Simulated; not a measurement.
# SnGe3O4: the band gap up the ladder of functionals

One table from this session's results is given with a row withheld; the runs are named, their logs left out.

Program: an electronic-structure code. PAW datasets, plane waves. Values at 0 K without nuclear motion; spin polarisation is off, and the phase may be a hypothetical one.

### The cell

The cell was relaxed beforehand with r2SCAN+rVV10.

It is orthorhombic, Pmm2 (No. 25); conventional cell a = 3.962 Å, b = 6.526 Å, c = 4.584 Å, 14.82 Å³ an atom. Around Sn lie 4 O at 2.19–2.26 Å; around Ge lie 4 O at 1.99–2.15 Å; around O lie 3 Ge at 1.94–2.15 Å and 1 Sn at 2.19 Å; around O lie 2 Ge at 2.00 Å and 2 Sn at 2.26 Å; around Ge lie 4 O at 1.94–2.15 Å.

Structure file:

```cif
data_structure
_symmetry_space_group_name_H-M 'Pmm2'
_symmetry_Int_Tables_number 25
_cell_length_a 3.9618
_cell_length_b 6.5264
_cell_length_c 4.5840
_cell_angle_alpha 90.000
_cell_angle_beta 90.000
_cell_angle_gamma 90.000
_cell_volume 118.52
loop_
_atom_site_label
_atom_site_type_symbol
_atom_site_symmetry_multiplicity
_atom_site_Wyckoff_symbol
_atom_site_fract_x
_atom_site_fract_y
_atom_site_fract_z
_atom_site_occupancy
Sn1 Sn 1 c 0.50000 0.00000 0.74049 1
Ge1 Ge 2 g 0.00000 0.25414 0.22401 1
O1 O 2 h 0.50000 0.26196 0.03925 1
O2 O 1 a 0.00000 0.00000 0.98006 1
Ge2 Ge 1 d 0.50000 0.50000 0.78557 1
O3 O 1 b 0.00000 0.50000 0.96735 1
```

The first run:

Contents of input.yaml:

```yaml
crystal:
  lattice:
    - [3.9617559143, 0.0, 0.0]
    - [0.0, 6.5264456254, 0.0]
    - [0.0, 0.0, 4.5839954375]
  atoms:
    - { symbol: Sn, position: [0.5, 0.0, 0.7404867883] }
    - { symbol: Ge, position: [0.0, 0.2541409221, 0.2240125518] }
    - { symbol: O, position: [0.5, 0.2619645227, 0.0392548344] }
    - { symbol: O, position: [0.0, 0.0, -0.0199382449] }
    - { symbol: Ge, position: [0.5, 0.5, 0.7855714289] }
    - { symbol: Ge, position: [0.0, 0.7458590779, 0.2240125518] }
    - { symbol: O, position: [0.5, 0.7380354773, 0.0392548344] }
    - { symbol: O, position: [0.0, 0.5, -0.0326547447] }
kpoints:
  mp_grid: { grid: [6, 4, 6] }
  band_path:
    path:
      - [[0.0, 0.0, 0.0], [0.5, 0.0, 0.0], [0.5, 0.5, 0.0], [0.0, 0.5, 0.0], [0.0, 0.0, 0.0], [0.0, 0.0, 0.5], [0.5, 0.0, 0.5], [0.5, 0.5, 0.5], [0.0, 0.5, 0.5], [0.0, 0.0, 0.5]]
      - [[0.5, 0.0, 0.0], [0.5, 0.0, 0.5]]
      - [[0.0, 0.5, 0.0], [0.0, 0.5, 0.5]]
      - [[0.5, 0.5, 0.0], [0.5, 0.5, 0.5]]
    npoints: 10
hamiltonian:
  xc: pbe
scf:
  occupations: { method: fermi_dirac, width: 0.02 }
  n_extra_bands: 6
output:
  forces: true
  stress: true
  eigenvalues: true
  write_density: true
  write_potential: true
  elf: true
  volumetric_format: npy
```

Started as:

```console
$ dft run input.yaml --threads 4 --pin off --max-ram 6451MiB --backend cpu --events-out ev --progress --plain --runs-dir out
```

Steps of the session up to this table: PBE band path; r2SCAN; HSE06 at the same geometry; Single point with PBE+SOC; PBE0 at the same geometry.

One table of the session follows, with a row left open; its other results are not shown here.

```
  level  gap (eV)
    PBE         ?
 r2SCAN      0.70
  HSE06      1.04
PBE+SOC      0.46
   PBE0      1.71
```

Estimate the missing values for PBE.

As computed: gap (eV): 0.47. In the column «gap (eV)» it lies between PBE+SOC (0.46) and r2SCAN (0.70).

Meshes: PBE 6×4×6, r2SCAN 6×4×6, HSE06 4×2×4, PBE+SOC 6×4×6, PBE0 4×2×4

What this shows: The gap runs from 0.46 eV (PBE+SOC) to 1.71 eV (PBE0). Against HSE06, PBE is short by 0.57 eV, at 45 % of it, and r2SCAN 67 %. PBE0 lies 0.67 eV above HSE06, which differs from it by screening the long-range exchange.

Caveats from the session: Warnings in the runs' records: stress scf threshold loose, stress exchange threshold loose.

Run times: 5 timed runs behind this (inputs of 8 atoms) took 31 s to 2.9 min of wall time each (median 1.8 min), on 4 threads of Arm Neoverse N1. For example: PBE band structure, 31 s; r2SCAN single point, 36 s; PBE0 single point, 2.9 min; HSE06 single point, 2.9 min. The times give a sense of scale, and aren't a controlled comparison. The hosts were shared, so the times are rough. The program was a development build.
